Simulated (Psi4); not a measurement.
# GaH3F− (SMILES [F][GaH3-]): CEPA(1)/aug-cc-pV(D+d)Z

What is the energy change on altering one bond length of GaH3F− at CEPA(1)/aug-cc-pV(D+d)Z? 

Program for the calculation: Psi4 1.11.

1 further run of the same task is left out (set aside as unsound or not needed).

### Step 1. The structure to begin with

GaH3F−: 5 atoms, total charge -1, spin state singlet. As SMILES, `[F][GaH3-]`. Geometry: a GFN2-xTB relaxation, a rough one for these elements and not checked as a minimum.

Bond lengths: F1–Ga2 1.781 Å, Ga2–H3 1.554 Å, Ga2–H4 1.555 Å, Ga2–H5 1.553 Å. Angles: F1–Ga2–H3 106.4°, F1–Ga2–H4 106.1°, F1–Ga2–H5 106.7°, H3–Ga2–H4 112.4°, H3–Ga2–H5 112.1°, H4–Ga2–H5 112.7°.

### Step 2. The energy at CEPA(1)/aug-cc-pV(D+d)Z

The input, fgah3.in:

```
memory 1600 mb

molecule m {
  -1 1
  F     -0.500550    -0.495900     1.533090
  Ga     0.029420     0.026920    -0.084310
  H     -0.873870     1.229730    -0.473840
  H     -0.177300    -1.196140    -1.021500
  H      1.522310     0.435400     0.046550
}

set basis aug-cc-pV(D+d)Z
set scf_type pk
set freeze_core true

energy('cepa(1)')
```

The run is started by

```sh
psi4 fgah3.in fgah3.out -n 1
```

fgah3.out:

```text
Psi4 1.11 release

   => Loading Basis Set <=

    Name: AUG-CC-PV(D+D)Z
    Role: ORBITAL
    Keyword: BASIS

         ---------------------------------------------------------
                                   SCF
                              RHF Reference
                        1 Threads,   1525 MiB Core
         ---------------------------------------------------------

  ==> Geometry <==

    Molecular point group: c1
    Full point group: C1

    Geometry (in Angstrom), charge = -1, multiplicity = 1:

       Center              X                  Y                   Z               Mass
    ------------   -----------------  -----------------  -----------------  -----------------
         F           -0.423505140474    -0.417908020118     1.292786181127    18.998403162730
         GA           0.106464859526     0.104911979882    -0.324613818873    68.925573500000
         H           -0.796825140474     1.307721979882    -0.714143818873     1.007825032230
         H           -0.100255140474    -1.118148020118    -1.261803818873     1.007825032230
         H            1.599354859526     0.513391979882    -0.193753818873     1.007825032230

  Running in c1 symmetry.

  Rotational constants: A =      2.50845  B =      0.32085  C =      0.32068 [cm^-1]
  Rotational constants: A =  75201.38352  B =   9618.96430  C =   9613.87801 [MHz]
  Nuclear repulsion =  120.551075865847068

  Charge       = -1
  Multiplicity = 1
  Electrons    = 44
  Nalpha       = 22
  Nbeta        = 22

  ==> Algorithm <==

  SCF Algorithm Type is PK.
  DIIS enabled.
  MOM disabled.
  Fractional occupation disabled.
  Guess Type is SAD.
  Energy threshold   = 1.00e-08
  Density threshold  = 1.00e-08
  Integral threshold = 1.00e-12

  ==> Primary Basis <==

  Basis Set: AUG-CC-PV(D+D)Z
    Blend: AUG-CC-PV(D+D)Z
    Number of shells: 38
    Number of basis functions: 86
    Number of Cartesian functions: 91
    Spherical Harmonics?: true
    Max angular momentum: 2

  ==> Integral Setup <==

  Using in-core PK algorithm.
   Calculation information:
      Number of atoms:                   5
      Number of AO shells:              38
      Number of primitives:            139
      Number of atomic orbitals:        91
      Number of basis functions:        86

      Integral cutoff                 1.00e-12
      Number of threads:                 1

  Performing in-core PK
  Using 13998822 doubles for integral storage.
  We computed 274899 shell quartets total.
  Whereas there are 274911 unique shell quartets.

  ==> DiskJK: Disk-Based J/K Matrices <==

    J tasked:                  Yes
    K tasked:                  Yes
    wK tasked:                  No
    Memory [MiB]:             1144
    Schwarz Cutoff:          1E-12

  Minimum eigenvalue in the overlap matrix is 7.5039885405E-04.
  Reciprocal condition number of the overlap matrix is 1.0549646577E-04.
    Using symmetric orthogonalization.

  ==> Pre-Iterations <==

  SCF Guess: Superposition of Atomic Densities via on-the-fly atomic UHF (no occupation information).

   -------------------------
    Irrep   Nso     Nmo
   -------------------------
     A         86      86
   -------------------------
    Total      86      86
   -------------------------

  ==> Iterations <==

                        Total Energy        Delta E     RMS |[F,P]|

   @RHF iter SAD: -2019.68835809112534   -2.01969e+03   0.00000e+00
   @RHF iter   1: -2023.55636927260502   -3.86801e+00   1.45963e-02 ADIIS/DIIS
   @RHF iter   2: -2024.33754600367547   -7.81177e-01   6.86338e-03 ADIIS/DIIS
   @RHF iter   3: -2024.45936516416305   -1.21819e-01   6.65506e-04 ADIIS/DIIS
   @RHF iter   4: -2024.46229190668510   -2.92674e-03   1.37323e-04 ADIIS/DIIS
   @RHF iter   5: -2024.46245375818717   -1.61852e-04   6.64645e-05 DIIS
   @RHF iter   6: -2024.46247154512071   -1.77869e-05   1.70505e-05 DIIS
   @RHF iter   7: -2024.46247443424477   -2.88912e-06   2.62527e-06 DIIS
   @RHF iter   8: -2024.46247449853286   -6.42881e-08   5.40449e-07 DIIS
   @RHF iter   9: -2024.46247450199598   -3.46313e-09   9.47573e-08 DIIS
   @RHF iter  10: -2024.46247450213673   -1.40744e-10   1.28804e-08 DIIS
   @RHF iter  11: -2024.46247450213627    4.54747e-13   1.22653e-09 DIIS
  Energy and wave function converged.

  ==> Post-Iterations <==

    Orbital Energies [Eh]
    ---------------------

    Doubly Occupied:

       1A   -378.620165     2A    -47.966424     3A    -42.294989
       4A    -42.294968     5A    -42.294950     6A    -26.013402
       7A     -6.172744     8A     -4.265493     9A     -4.264745
      10A     -4.264724    11A     -1.287995    12A     -0.971641
      13A     -0.971595    14A     -0.969291    15A     -0.965801
      16A     -0.965750    17A     -0.443053    18A     -0.371813
      19A     -0.371753    20A     -0.321619    21A     -0.200633
      22A     -0.199989

    Virtual:

      23A      0.128806    24A      0.128893    25A      0.133154
      26A      0.186443    27A      0.221741    28A      0.227010
      29A      0.227141    30A      0.299581    31A      0.304573
      32A      0.304765    33A      0.332152    34A      0.332255
      35A      0.372824    36A      0.463887    37A      0.485333
      38A      0.485820    39A      0.493496    40A      0.513535
      41A      0.535390    42A      0.535482    43A      0.536363
      44A      0.536567    45A      0.620732    46A      0.621837
      47A      0.622096    48A      0.634112    49A      0.714682
      50A      0.715335    51A      0.772833    52A      0.831539
      53A      0.832266    54A      0.875816    55A      0.915360
      56A      1.012500    57A      1.014298    58A      1.112002
      59A      1.112250    60A      1.136387    61A      1.347082
      62A      1.423121    63A      1.424650    64A      1.679274
      65A      1.679758    66A      1.763146    67A      1.763227
      68A      1.785638    69A      1.971533    70A      1.971736
      71A      2.038853    72A      2.129574    73A      2.178002
      74A      2.179728    75A      2.257654    76A      2.260685
      77A      2.294249    78A      2.485386    79A      2.489649
      80A      2.497170    81A      3.102657    82A      5.174158
      83A      5.174324    84A      5.284097    85A      5.284651
      86A      5.357642

    Final Occupation by Irrep:
              A
    DOCC [    22 ]
    NA   [    22 ]
    NB   [    22 ]

  @RHF Final Energy: -2024.46247450213627

   => Energetics <=

    Nuclear Repulsion Energy =            120.5510758658470678
    One-Electron Energy =               -3077.0400275442657403
    Two-Electron Energy =                 932.0264771762822420
    Total Energy =                      -2024.4624745021365015

Computation Completed

Properties will be evaluated at   0.000000,   0.000000,   0.000000 [a0]

Properties computed using the SCF density matrix

 Multipole Moments:

 ------------------------------------------------------------------------------------
     Multipole            Electronic (a.u.)      Nuclear  (a.u.)        Total (a.u.)
 ------------------------------------------------------------------------------------

 L = 1.  Multiply by 2.5417464519 to convert [e a0] to [Debye]
 Dipole X            :         -0.3019968            0.3612003            0.0592035
 Dipole Y            :         -0.3162764            0.3667300            0.0504536
 Dipole Z            :          0.9745188           -1.1294028           -0.1548839
 Magnitude           :                                                    0.1733195

 ------------------------------------------------------------------------------------

	total time  =          6 seconds =       0.10 minutes
 MINTS: Wrapper to libmints.

   Calculation information:
      Number of threads:                 1
      Number of atoms:                   5
      Number of AO shells:              38
      Number of SO shells:              38
      Number of primitives:            139
      Number of atomic orbitals:        91
      Number of basis functions:        86

      Number of irreps:                  1
      Integral cutoff                 1.00e-12
      Number of functions per irrep: [  86 ]

 OEINTS: Overlap, kinetic, potential, dipole, and quadrupole integrals
         stored in file 35.

      Computing two-electron integrals...done
      Computed 6766515 non-zero two-electron integrals.
        Stored in file 33.

        ==> Transform all two-electron integrals <==

	Presorting SO-basis two-electron integrals.
	Sorting File: SO Ints (nn|nn) nbuckets = 1
	Constructing frozen core operators
	Starting first half-transformation.
	Sorting half-transformed integrals.
	First half integral transformation complete.
	Starting second half-transformation.
	Two-electron integral transformation complete.

	total time  =          3 seconds =       0.05 minutes

        **********************************************************
        *                                                        *
        *                   CCSD Integral Sort                   *
        *                                                        *
        **********************************************************

        CC integral sort will use                    198.05 mb

        Number of (ab|cd) temporary files:                2
        Number of (ab|ci) temporary files:                3
        Starting temporary file number:                 270

        Initial sort........done.

        Sort (IJ|KL)........done.
        Sort (IJ|KA) 1/2....done.
        Sort (IJ|KA) 2/2....done.
        Sort (IA|JB)........done.
        Sort (IJ|AB)........done.
        Sort (IA|BC) 1/3....done.
        Sort (IA|BC) 2/3....done.
        Sort (IA|BC) 3/3....done.
        Sort (AB|CD) 1/2....done.
        Sort (AB|CD) 2/2....done.

	total time  =          2 seconds =       0.03 minutes

        *******************************************************
        *                                                     *
        *                       CEPA(1)                       *
        *        Coupled Electron Pair Approximation          *
        *                                                     *
        *                                                     *
        *******************************************************

  ==> Input parameters <==

        Freeze core orbitals?                 yes
        Use frozen natural orbitals?           no
        r_convergence:                  1.000e-07
        e_convergence:                  1.000e-06
        Number of DIIS vectors:                 8
        Number of frozen core orbitals:        10
        Number of active occupied orbitals:    12
        Number of active virtual orbitals:     64
        Number of frozen virtual orbitals:      0

  ==> Memory <==

        available memory =                           1525.88 mb
        minimum memory requirements for QCISD =        13.59 mb
        (T) algorithm:                                  9.92 mb (low-memory)
        memory requirements for QCISD(T) =              9.92 mb

  ==> Define tiling <==

        v(ab,cd) diagrams will be evaluated in   1 blocks.
        v(ab,ci) diagrams will be evaluated in   1 blocks over ov2.
        v(ab,ci) diagrams will be evaluated in   1 blocks over ov.

  Allocate cpu memory (    46.59 mb).....done.
  Initialize cpu memory..................done.

  Begin CEPA(1) iterations

   Iter  DIIS          Energy       d(Energy)          |d(T)|     time
      0   0 1   -0.3399674160   -0.3399674160    0.2780877717        0
      1   1 1   -0.3490020861   -0.0090346701    0.0696495013        0
      2   2 1   -0.3615163267   -0.0125142406    0.0252646600        0
      3   3 1   -0.3652073028   -0.0036909761    0.0116357035        0
      4   4 1   -0.3651394033    0.0000678995    0.0028201551        1
      5   5 1   -0.3651855663   -0.0000461629    0.0012841032        0
      6   6 1   -0.3652152832   -0.0000297170    0.0003634894        0
      7   7 1   -0.3652107368    0.0000045465    0.0001485118        0
      8   8 1   -0.3652074633    0.0000032735    0.0000515914        0
      9   8 2   -0.3652084483   -0.0000009850    0.0000205049        1
     10   8 3   -0.3652078522    0.0000005960    0.0000101619        0
     11   8 4   -0.3652077868    0.0000000654    0.0000039812        0
     12   8 5   -0.3652077977   -0.0000000109    0.0000018579        0
     13   8 6   -0.3652077754    0.0000000224    0.0000007589        1
     14   8 7   -0.3652077696    0.0000000058    0.0000002500        0
     15   8 8   -0.3652077684    0.0000000012    0.0000001143        0
     16   8 1   -0.3652077682    0.0000000002    0.0000000470        0

  CEPA(1) iterations converged!

        OS SCS-MP2 correlation energy:          -0.309918591554
        SS SCS-MP2 correlation energy:          -0.027233974330
        SCS-MP2 correlation energy:             -0.337152565884
      * SCS-MP2 total energy:                -2024.799627068020

        OS MP2 correlation energy:              -0.258265492962
        SS MP2 correlation energy:              -0.081701922990
        MP2 correlation energy:                 -0.339967415951
      * MP2 total energy:                    -2024.802441918088

        OS CEPA(1) correlation energy:          -0.289997828581
        SS CEPA(1) correlation energy:          -0.075209939632
        CEPA(1) correlation energy:             -0.365207768213
      * CEPA(1) total energy:                -2024.827682270349

  Total time for CEPA(1) iterations:       2.97 s (user)
                                        0.76 s (system)
                                           3 s (total)

  Time per iteration:                   0.19 s (user)
                                        0.05 s (system)
                                        0.19 s (total)

	total time  =          3 seconds =       0.05 minutes

    Psi4 run time: 0:00:18.95
```

Wall time 20 s (1 thread of AMD EPYC 7B13 (Zen 3), shared host); peak memory 0.55 GiB.

(Part 1 of 2 ends here.)
